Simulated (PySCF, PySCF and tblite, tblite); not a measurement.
# C₆H₁₃N: conformers and averaged spectra, part 2 of 4

PySCF and tblite. Atoms count from 0.

## 9. Single-point energy, conformer 1: PBE0/def2-TZVP in chloroform

Job settings and geometry (Å):

```
{"job": {"xc": "PBE0", "basis": "def2-TZVP", "solvent": "chloroform", "kind": "sp"}, "charge": 0, "multiplicity": 1}
N      2.427493    -0.708133     0.197233
C      1.024745    -0.419192     0.432841
C      0.175381    -1.616584     0.016884
C     -1.310479    -1.387734     0.269756
C     -1.806614    -0.113398    -0.405891
C     -0.973643     1.093861     0.011995
C      0.510808     0.856179    -0.244476
H      3.001753     0.083297     0.484089
H      2.587572    -0.817678    -0.804660
H      0.899384    -0.290459     1.525481
H      0.338738    -1.800146    -1.062675
H      0.539604    -2.512461     0.543062
H     -1.484267    -1.311398     1.358438
H     -1.892938    -2.257674    -0.074006
H     -2.871154     0.055066    -0.175651
H     -1.741299    -0.235557    -1.502486
H     -1.128507     1.285539     1.089464
H     -1.314524     2.000499    -0.513652
H      0.688207     0.762621    -1.333042
H      1.107336     1.720563     0.095128
```

What it wrote:

```text
coarse grid: 15640 points
cycle   1  E = -290.9409345852  dE =  6.671e-01  |g| = 4.821e-01  |ddm| = 3.053e+00
cycle   2  E = -290.9182736343  dE =  2.266e-02  |g| = 5.860e-01  |ddm| = 1.619e+00
cycle   3  E = -291.0015325356  dE = -8.326e-02  |g| = 3.971e-02  |ddm| = 1.027e+00
cycle   4  E = -291.0018324922  dE = -3.000e-04  |g| = 1.495e-02  |ddm| = 5.474e-02
cycle   5  E = -291.0018768632  dE = -4.437e-05  |g| = 5.890e-03  |ddm| = 1.596e-02
cycle   6  E = -291.0018844834  dE = -7.620e-06  |g| = 6.822e-04  |ddm| = 4.411e-03
final grid: 148080 points
cycle   7  E = -290.9840884509  dE = -1.065e-04  |g| = 9.294e-03  |ddm| = 1.306e-01
cycle   8  E = -290.9840783975  dE =  1.005e-05  |g| = 1.129e-02  |ddm| = 3.116e-02
cycle   9  E = -290.9841091938  dE = -3.080e-05  |g| = 6.135e-04  |ddm| = 1.462e-02
cycle  10  E = -290.9841092765  dE = -8.268e-08  |g| = 1.571e-04  |ddm| = 1.123e-03
cycle  11  E = -290.9841092810  dE = -4.443e-09  |g| = 8.019e-05  |ddm| = 2.376e-04
cycle  12  E = -290.9841092823  dE = -1.357e-09  |g| = 8.686e-06  |ddm| = 7.627e-05
cycle  13  E = -290.9841092823  dE = -1.376e-11  |g| = 4.024e-06  |ddm| = 2.001e-05
converged SCF energy = -290.9841092823
```

Wall time 30 s (1 thread of Intel Xeon Platinum 8559C, shared host); peak memory 1.1 GiB.

Key values: HOMO -6.78 eV, LUMO 1.31 eV; dipole 1.62 D.

## 10. Shieldings, conformer 2: WP04/pcSseg-1 in chloroform

Job settings and geometry (Å):

```
{"job": {"xc": "WP04", "basis": "pcSseg-1", "solvent": "chloroform", "kind": "nmr", "pop": false}, "charge": 0, "multiplicity": 1}
N     -2.381682    -0.379756    -0.595181
C     -1.136560    -0.094754     0.092916
C     -0.464506     1.119933    -0.540129
C      0.897499     1.408434     0.079855
C      1.809697     0.188295     0.006786
C      1.148632    -1.033222     0.636587
C     -0.214934    -1.308289     0.013970
H     -3.018110     0.411543    -0.516347
H     -2.853064    -1.170301    -0.158772
H     -1.279141     0.137320     1.174324
H     -0.358684     0.919307    -1.621033
H     -1.124476     2.000294    -0.448279
H      0.764413     1.698488     1.138039
H      1.366645     2.271747    -0.419254
H      2.775009     0.398826     0.495373
H      2.036724    -0.029755    -1.052357
H      1.027797    -0.860602     1.721588
H      1.797540    -1.918251     0.536014
H     -0.102731    -1.575601    -1.051775
H     -0.695215    -2.172977     0.504639
```

What it wrote:

```text
coarse grid: 15640 points
cycle   1  E = -298.4621380284  dE =  5.303e-01  |g| = 7.951e-01  |ddm| = 3.946e+00
cycle   2  E = -298.3346294431  dE =  1.275e-01  |g| = 1.073e+00  |ddm| = 1.591e+00
cycle   3  E = -298.6200613357  dE = -2.854e-01  |g| = 5.837e-02  |ddm| = 9.874e-01
cycle   4  E = -298.6207385828  dE = -6.772e-04  |g| = 1.595e-02  |ddm| = 7.055e-02
cycle   5  E = -298.6207788560  dE = -4.027e-05  |g| = 9.256e-03  |ddm| = 1.889e-02
cycle   6  E = -298.6207987887  dE = -1.993e-05  |g| = 8.200e-04  |ddm| = 7.447e-03
cycle   7  E = -298.6207989193  dE = -1.306e-07  |g| = 2.972e-04  |ddm| = 8.563e-04
final grid: 148080 points
cycle   8  E = -298.6856314322  dE = -8.045e-05  |g| = 9.484e-03  |ddm| = 3.768e-02
cycle   9  E = -298.6856127979  dE =  1.863e-05  |g| = 1.287e-02  |ddm| = 1.859e-02
cycle  10  E = -298.6856545514  dE = -4.175e-05  |g| = 5.105e-04  |ddm| = 1.078e-02
cycle  11  E = -298.6856546061  dE = -5.471e-08  |g| = 1.243e-04  |ddm| = 6.991e-04
cycle  12  E = -298.6856546080  dE = -1.943e-09  |g| = 8.319e-05  |ddm| = 1.515e-04
cycle  13  E = -298.6856546094  dE = -1.440e-09  |g| = 7.115e-06  |ddm| = 5.992e-05
cycle  14  E = -298.6856546095  dE = -9.550e-12  |g| = 3.149e-06  |ddm| = 8.623e-06
converged SCF energy = -298.6856546095

GIAO shielding tensors (ppm)
atom      isotropic    diamagn.    paramagn.     s11        s22        s33       span
  0 N      200.356     315.771    -115.415    157.657    209.541    233.871     76.214
  1 C      117.942     247.716    -129.775    105.095    112.327    136.403     31.308
  2 C      134.987     249.688    -114.700    123.832    132.599    148.531     24.699
  3 C      144.068     249.171    -105.104    139.919    141.352    150.931     11.012
  4 C      143.371     248.878    -105.507    139.902    144.007    146.203      6.301
  5 C      144.055     249.167    -105.112    139.903    141.344    150.919     11.015
  6 C      134.997     249.699    -114.702    123.897    132.542    148.552     24.655
  7 H       30.819      30.439       0.380     23.882     28.505     40.070     16.188
  8 H       30.821      30.444       0.377     23.881     28.521     40.061     16.181
  9 H       29.040      33.846      -4.806     24.832     29.685     32.603      7.770
 10 H       30.614      32.420      -1.806     27.630     29.584     34.629      7.000
 11 H       30.138      31.247      -1.109     25.680     29.417     35.316      9.636
 12 H       30.427      31.818      -1.391     26.957     28.540     35.785      8.828
 13 H       30.099      29.221       0.877     25.448     28.163     36.685     11.237
 14 H       30.185      28.728       1.457     25.786     28.104     36.666     10.881
 15 H       30.523      31.283      -0.760     27.251     28.423     35.894      8.643
 16 H       30.426      31.819      -1.393     26.954     28.541     35.783      8.829
 17 H       30.098      29.225       0.872     25.447     28.164     36.683     11.236
 18 H       30.614      32.424      -1.810     27.626     29.585     34.629      7.003
 19 H       30.139      31.255      -1.116     25.680     29.417     35.319      9.639
```

Wall time 26 s (1 thread of Intel Xeon Platinum 8559C, shared host); peak memory 1.2 GiB.

This run: HOMO -7.88 eV, LUMO 0.02 eV; dipole 1.52 D.

## 11. Single-point energy, conformer 2: PBE0/def2-TZVP in chloroform

Changed since step 10:

```diff
@@ -1,2 +1,2 @@
-{"job": {"xc": "WP04", "basis": "pcSseg-1", "solvent": "chloroform", "kind": "nmr", "pop": false}, "charge": 0, "multiplicity": 1}
+{"job": {"xc": "PBE0", "basis": "def2-TZVP", "solvent": "chloroform", "kind": "sp"}, "charge": 0, "multiplicity": 1}
 N     -2.381682    -0.379756    -0.595181
```

What it wrote:

```text
coarse grid: 15640 points
cycle   1  E = -290.9401345952  dE =  6.776e-01  |g| = 4.856e-01  |ddm| = 3.066e+00
cycle   2  E = -290.9136172857  dE =  2.652e-02  |g| = 6.022e-01  |ddm| = 1.109e+00
cycle   3  E = -291.0014355927  dE = -8.782e-02  |g| = 3.793e-02  |ddm| = 6.415e-01
cycle   4  E = -291.0017029950  dE = -2.674e-04  |g| = 1.496e-02  |ddm| = 4.048e-02
cycle   5  E = -291.0017477464  dE = -4.475e-05  |g| = 5.872e-03  |ddm| = 1.421e-02
cycle   6  E = -291.0017555539  dE = -7.808e-06  |g| = 5.844e-04  |ddm| = 4.494e-03
final grid: 148080 points
cycle   7  E = -290.9840881301  dE = -1.049e-04  |g| = 9.201e-03  |ddm| = 1.170e-01
cycle   8  E = -290.9840771647  dE =  1.097e-05  |g| = 1.134e-02  |ddm| = 2.068e-02
cycle   9  E = -290.9841087096  dE = -3.154e-05  |g| = 6.085e-04  |ddm| = 1.018e-02
cycle  10  E = -290.9841087902  dE = -8.058e-08  |g| = 1.563e-04  |ddm| = 8.972e-04
cycle  11  E = -290.9841087946  dE = -4.388e-09  |g| = 7.985e-05  |ddm| = 2.095e-04
cycle  12  E = -290.9841087959  dE = -1.349e-09  |g| = 8.118e-06  |ddm| = 7.192e-05
cycle  13  E = -290.9841087960  dE = -1.467e-11  |g| = 3.689e-06  |ddm| = 1.396e-05
converged SCF energy = -290.9841087960
```

It took 26 s on 1 thread of Intel Xeon Platinum 8559C, shared host; peak memory 1.2 GiB.

In short: HOMO -6.84 eV, LUMO 1.25 eV; dipole 1.53 D.

## 12. Shieldings, conformer 3: WP04/pcSseg-1 in chloroform

Job settings and geometry (Å):

```
{"job": {"xc": "WP04", "basis": "pcSseg-1", "solvent": "chloroform", "kind": "nmr", "pop": false}, "charge": 0, "multiplicity": 1}
N      1.982917     0.417342     0.683823
C      1.228419     0.105915    -0.521205
C      0.755119     1.400306    -1.186893
C     -0.372384     2.077988    -0.411521
C     -1.542143     1.125988    -0.178340
C     -1.084539    -0.165714     0.492820
C      0.031919    -0.835111    -0.302174
H      2.293335    -0.441690     1.135096
H      1.392573     0.892877     1.363918
H      1.931720    -0.390545    -1.212288
H      1.615053     2.078840    -1.297200
H      0.395537     1.161602    -2.202882
H     -0.710654     2.978208    -0.949593
H      0.007230     2.440482     0.561321
H     -2.004120     0.879199    -1.151850
H     -2.326432     1.616546     0.420904
H     -1.932286    -0.857554     0.621955
H     -0.721814     0.061232     1.512332
H      0.373573    -1.754095     0.204607
H     -0.361754    -1.150848    -1.285249
```

What it wrote:

```text
coarse grid: 15640 points
cycle   1  E = -298.4603970226  dE =  5.138e-01  |g| = 7.960e-01  |ddm| = 3.924e+00
cycle   2  E = -298.3269931107  dE =  1.334e-01  |g| = 1.088e+00  |ddm| = 1.611e+00
cycle   3  E = -298.6176746531  dE = -2.907e-01  |g| = 7.644e-02  |ddm| = 1.022e+00
cycle   4  E = -298.6188613756  dE = -1.187e-03  |g| = 1.724e-02  |ddm| = 9.063e-02
cycle   5  E = -298.6189051680  dE = -4.379e-05  |g| = 1.047e-02  |ddm| = 2.018e-02
cycle   6  E = -298.6189303831  dE = -2.522e-05  |g| = 9.938e-04  |ddm| = 8.224e-03
cycle   7  E = -298.6189305496  dE = -1.665e-07  |g| = 4.669e-04  |ddm| = 1.069e-03
final grid: 148080 points
cycle   8  E = -298.6828357169  dE = -9.679e-05  |g| = 9.664e-03  |ddm| = 4.543e-02
cycle   9  E = -298.6828155480  dE =  2.017e-05  |g| = 1.327e-02  |ddm| = 1.923e-02
cycle  10  E = -298.6828595076  dE = -4.396e-05  |g| = 6.500e-04  |ddm| = 1.131e-02
cycle  11  E = -298.6828595975  dE = -8.995e-08  |g| = 1.099e-04  |ddm| = 8.687e-04
cycle  12  E = -298.6828595993  dE = -1.801e-09  |g| = 6.444e-05  |ddm| = 1.376e-04
cycle  13  E = -298.6828596003  dE = -9.487e-10  |g| = 7.286e-06  |ddm| = 4.846e-05
converged SCF energy = -298.6828596003

GIAO shielding tensors (ppm)
atom      isotropic    diamagn.    paramagn.     s11        s22        s33       span
  0 N      208.775     320.391    -111.616    170.901    209.693    245.732     74.831
  1 C      121.623     247.944    -126.321    106.168    118.991    139.711     33.543
  2 C      137.765     248.549    -110.784    129.397    137.181    146.717     17.320
  3 C      147.976     248.660    -100.685    139.980    144.832    159.115     19.135
  4 C      142.768     249.110    -106.343    139.578    142.812    145.913      6.334
  5 C      148.649     250.082    -101.433    139.752    145.104    161.090     21.337
  6 C      134.395     250.728    -116.333    122.733    134.401    146.053     23.320
  7 H       31.146      32.823      -1.676     24.891     27.491     41.056     16.165
  8 H       30.284      34.929      -4.646     24.146     30.192     36.513     12.367
  9 H       28.979      31.284      -2.304     25.172     27.390     34.376      9.204
 10 H       30.042      28.765       1.277     26.114     28.113     35.898      9.784
 11 H       30.244      31.107      -0.863     26.864     28.318     35.550      8.686
 12 H       30.300      27.547       2.753     25.690     28.115     37.095     11.404
 13 H       30.284      31.466      -1.181     27.084     29.032     34.737      7.653
 14 H       30.471      31.033      -0.562     26.965     28.548     35.902      8.937
 15 H       30.143      29.022       1.121     25.799     28.026     36.604     10.805
 16 H       30.326      30.990      -0.664     25.673     28.167     37.138     11.465
 17 H       30.146      33.645      -3.498     26.934     28.996     34.510      7.576
 18 H       30.340      33.034      -2.694     26.561     28.513     35.945      9.383
 19 H       30.213      33.260      -3.047     27.243     28.033     35.363      8.120
```

It took 26 s on 1 thread of Intel Xeon Platinum 8559C, shared host; peak memory 1.2 GiB.

Key values: HOMO -7.83 eV, LUMO -0.17 eV; dipole 1.56 D.

## 13. Single-point energy, conformer 3: PBE0/def2-TZVP in chloroform

Changed since step 12:

```diff
@@ -1,2 +1,2 @@
-{"job": {"xc": "WP04", "basis": "pcSseg-1", "solvent": "chloroform", "kind": "nmr", "pop": false}, "charge": 0, "multiplicity": 1}
+{"job": {"xc": "PBE0", "basis": "def2-TZVP", "solvent": "chloroform", "kind": "sp"}, "charge": 0, "multiplicity": 1}
 N      1.982917     0.417342     0.683823
```

What it wrote:

```text
coarse grid: 15640 points
cycle   1  E = -290.9368308396  dE =  6.616e-01  |g| = 4.863e-01  |ddm| = 3.065e+00
cycle   2  E = -290.9096744510  dE =  2.716e-02  |g| = 6.069e-01  |ddm| = 1.356e+00
cycle   3  E = -290.9978785600  dE = -8.820e-02  |g| = 5.053e-02  |ddm| = 8.376e-01
cycle   4  E = -290.9983802287  dE = -5.017e-04  |g| = 1.641e-02  |ddm| = 7.549e-02
cycle   5  E = -290.9984334658  dE = -5.324e-05  |g| = 6.321e-03  |ddm| = 1.895e-02
cycle   6  E = -290.9984424852  dE = -9.019e-06  |g| = 6.452e-04  |ddm| = 5.436e-03
final grid: 148080 points
cycle   7  E = -290.9813051548  dE = -1.236e-04  |g| = 9.689e-03  |ddm| = 1.640e-01
cycle   8  E = -290.9812924876  dE =  1.267e-05  |g| = 1.205e-02  |ddm| = 2.883e-02
cycle   9  E = -290.9813278133  dE = -3.533e-05  |g| = 8.143e-04  |ddm| = 1.291e-02
cycle  10  E = -290.9813279596  dE = -1.464e-07  |g| = 1.720e-04  |ddm| = 1.684e-03
cycle  11  E = -290.9813279650  dE = -5.375e-09  |g| = 8.498e-05  |ddm| = 2.819e-04
cycle  12  E = -290.9813279666  dE = -1.620e-09  |g| = 9.439e-06  |ddm| = 9.088e-05
cycle  13  E = -290.9813279667  dE = -2.194e-11  |g| = 1.833e-06  |ddm| = 1.892e-05
converged SCF energy = -290.9813279667
```

Wall time 31 s (1 thread of Intel Xeon Platinum 8559C, shared host); peak memory 1.2 GiB.

In short: HOMO -6.77 eV, LUMO 1.08 eV; dipole 1.60 D.

## 14. Shieldings, conformer 4: WP04/pcSseg-1 in chloroform

Job settings and geometry (Å):

```
{"job": {"xc": "WP04", "basis": "pcSseg-1", "solvent": "chloroform", "kind": "nmr", "pop": false}, "charge": 0, "multiplicity": 1}
N      1.615425    -0.367558     1.127227
C      1.236361    -0.042926    -0.239330
C      0.509907     1.304234    -0.260793
C     -0.824327     1.253067     0.476563
C     -1.719357     0.149454    -0.078981
C     -1.012933    -1.202548    -0.053287
C      0.321901    -1.140580    -0.788771
H      2.242244     0.342586     1.500477
H      2.123825    -1.249151     1.155372
H      2.112983     0.036728    -0.918590
H      1.162307     2.083437     0.170783
H      0.343842     1.591792    -1.313783
H     -1.330221     2.230146     0.410068
H     -0.633099     1.060865     1.544833
H     -1.996129     0.395526    -1.121208
H     -2.663496     0.099700     0.487662
H     -1.653778    -1.981311    -0.498014
H     -0.828891    -1.495083     0.993233
H      0.839592    -2.114341    -0.735261
H      0.148697    -0.943358    -1.861235
```

What it wrote:

```text
coarse grid: 15640 points
cycle   1  E = -298.4557180799  dE =  5.277e-01  |g| = 8.102e-01  |ddm| = 3.935e+00
cycle   2  E = -298.2940880242  dE =  1.616e-01  |g| = 1.150e+00  |ddm| = 1.669e+00
cycle   3  E = -298.6182579697  dE = -3.242e-01  |g| = 7.277e-02  |ddm| = 1.090e+00
cycle   4  E = -298.6192960948  dE = -1.038e-03  |g| = 2.043e-02  |ddm| = 8.834e-02
cycle   5  E = -298.6193640635  dE = -6.797e-05  |g| = 1.135e-02  |ddm| = 2.434e-02
cycle   6  E = -298.6193934357  dE = -2.937e-05  |g| = 1.071e-03  |ddm| = 9.317e-03
cycle   7  E = -298.6193936165  dE = -1.809e-07  |g| = 5.102e-04  |ddm| = 1.114e-03
final grid: 148080 points
cycle   8  E = -298.6832428769  dE = -8.427e-05  |g| = 9.195e-03  |ddm| = 4.521e-02
cycle   9  E = -298.6832222624  dE =  2.061e-05  |g| = 1.304e-02  |ddm| = 1.837e-02
cycle  10  E = -298.6832642841  dE = -4.202e-05  |g| = 5.506e-04  |ddm| = 1.100e-02
cycle  11  E = -298.6832643424  dE = -5.827e-08  |g| = 1.869e-04  |ddm| = 7.372e-04
cycle  12  E = -298.6832643479  dE = -5.513e-09  |g| = 1.018e-04  |ddm| = 2.218e-04
cycle  13  E = -298.6832643501  dE = -2.206e-09  |g| = 8.484e-06  |ddm| = 8.539e-05
cycle  14  E = -298.6832643501  dE = -1.478e-11  |g| = 3.457e-06  |ddm| = 7.944e-06
converged SCF energy = -298.6832643501

GIAO shielding tensors (ppm)
atom      isotropic    diamagn.    paramagn.     s11        s22        s33       span
  0 N      204.151     318.318    -114.166    156.880    226.853    228.721     71.840
  1 C      121.441     247.294    -125.853    110.109    116.488    137.726     27.617
  2 C      136.806     249.269    -112.463    129.331    134.994    146.093     16.762
  3 C      148.155     248.162    -100.008    140.743    145.615    158.106     17.363
  4 C      142.041     248.567    -106.526    138.540    141.735    145.847      7.308
  5 C      148.154     248.172    -100.017    140.732    145.617    158.114     17.381
  6 C      136.811     249.251    -112.439    129.363    134.991    146.080     16.717
  7 H       31.062      31.487      -0.425     24.060     28.897     40.228     16.168
  8 H       31.059      31.476      -0.418     24.059     28.881     40.236     16.177
  9 H       28.566      31.249      -2.683     24.226     27.076     34.394     10.168
 10 H       30.224      30.871      -0.647     26.296     28.516     35.862      9.566
 11 H       30.319      31.998      -1.679     27.244     28.169     35.543      8.299
 12 H       30.472      29.125       1.347     25.739     28.508     37.169     11.430
 13 H       29.707      31.534      -1.827     26.308     28.771     34.042      7.734
 14 H       30.475      30.934      -0.459     26.941     28.641     35.841      8.901
 15 H       30.115      28.842       1.273     25.800     28.056     36.488     10.688
 16 H       30.473      29.128       1.344     25.741     28.508     37.169     11.428
 17 H       29.706      31.538      -1.832     26.305     28.774     34.038      7.733
 18 H       30.225      30.868      -0.643     26.294     28.518     35.862      9.569
 19 H       30.321      31.995      -1.674     27.245     28.170     35.546      8.301
```

It took 28 s on 1 thread of Intel Xeon Platinum 8559C, shared host; peak memory 1.1 GiB.

Key values: HOMO -7.78 eV, LUMO -0.15 eV; dipole 1.51 D.

## 15. Single-point energy, conformer 4: PBE0/def2-TZVP in chloroform

Changed since step 14:

```diff
@@ -1,2 +1,2 @@
-{"job": {"xc": "WP04", "basis": "pcSseg-1", "solvent": "chloroform", "kind": "nmr", "pop": false}, "charge": 0, "multiplicity": 1}
+{"job": {"xc": "PBE0", "basis": "def2-TZVP", "solvent": "chloroform", "kind": "sp"}, "charge": 0, "multiplicity": 1}
 N      1.615425    -0.367558     1.127227
```

What it wrote:

```text
coarse grid: 15640 points
cycle   1  E = -290.9354646780  dE =  6.719e-01  |g| = 4.990e-01  |ddm| = 3.064e+00
cycle   2  E = -290.8966376217  dE =  3.883e-02  |g| = 6.549e-01  |ddm| = 1.448e+00
cycle   3  E = -290.9995013703  dE = -1.029e-01  |g| = 4.558e-02  |ddm| = 8.976e-01
cycle   4  E = -290.9998837751  dE = -3.824e-04  |g| = 1.782e-02  |ddm| = 6.145e-02
cycle   5  E = -290.9999461220  dE = -6.235e-05  |g| = 6.857e-03  |ddm| = 2.165e-02
cycle   6  E = -290.9999568030  dE = -1.068e-05  |g| = 7.031e-04  |ddm| = 5.932e-03
cycle   7  E = -290.9999568924  dE = -8.942e-08  |g| = 3.630e-04  |ddm| = 1.066e-03
final grid: 148080 points
cycle   8  E = -290.9813716730  dE = -1.001e-04  |g| = 8.997e-03  |ddm| = 1.239e-01
cycle   9  E = -290.9813587616  dE =  1.291e-05  |g| = 1.158e-02  |ddm| = 2.186e-02
cycle  10  E = -290.9813909286  dE = -3.217e-05  |g| = 7.650e-04  |ddm| = 1.235e-02
cycle  11  E = -290.9813910537  dE = -1.251e-07  |g| = 1.578e-04  |ddm| = 1.187e-03
cycle  12  E = -290.9813910576  dE = -3.960e-09  |g| = 9.270e-05  |ddm| = 2.424e-04
cycle  13  E = -290.9813910595  dE = -1.930e-09  |g| = 9.304e-06  |ddm| = 9.597e-05
cycle  14  E = -290.9813910596  dE = -1.603e-11  |g| = 4.090e-06  |ddm| = 1.155e-05
converged SCF energy = -290.9813910596
```

Run time: 30 s. Hardware: 1 thread of Intel Xeon Platinum 8559C, shared host; peak memory 1.2 GiB.

Key values: HOMO -6.70 eV, LUMO 1.07 eV; dipole 1.50 D.

[end of part 2 of 4]
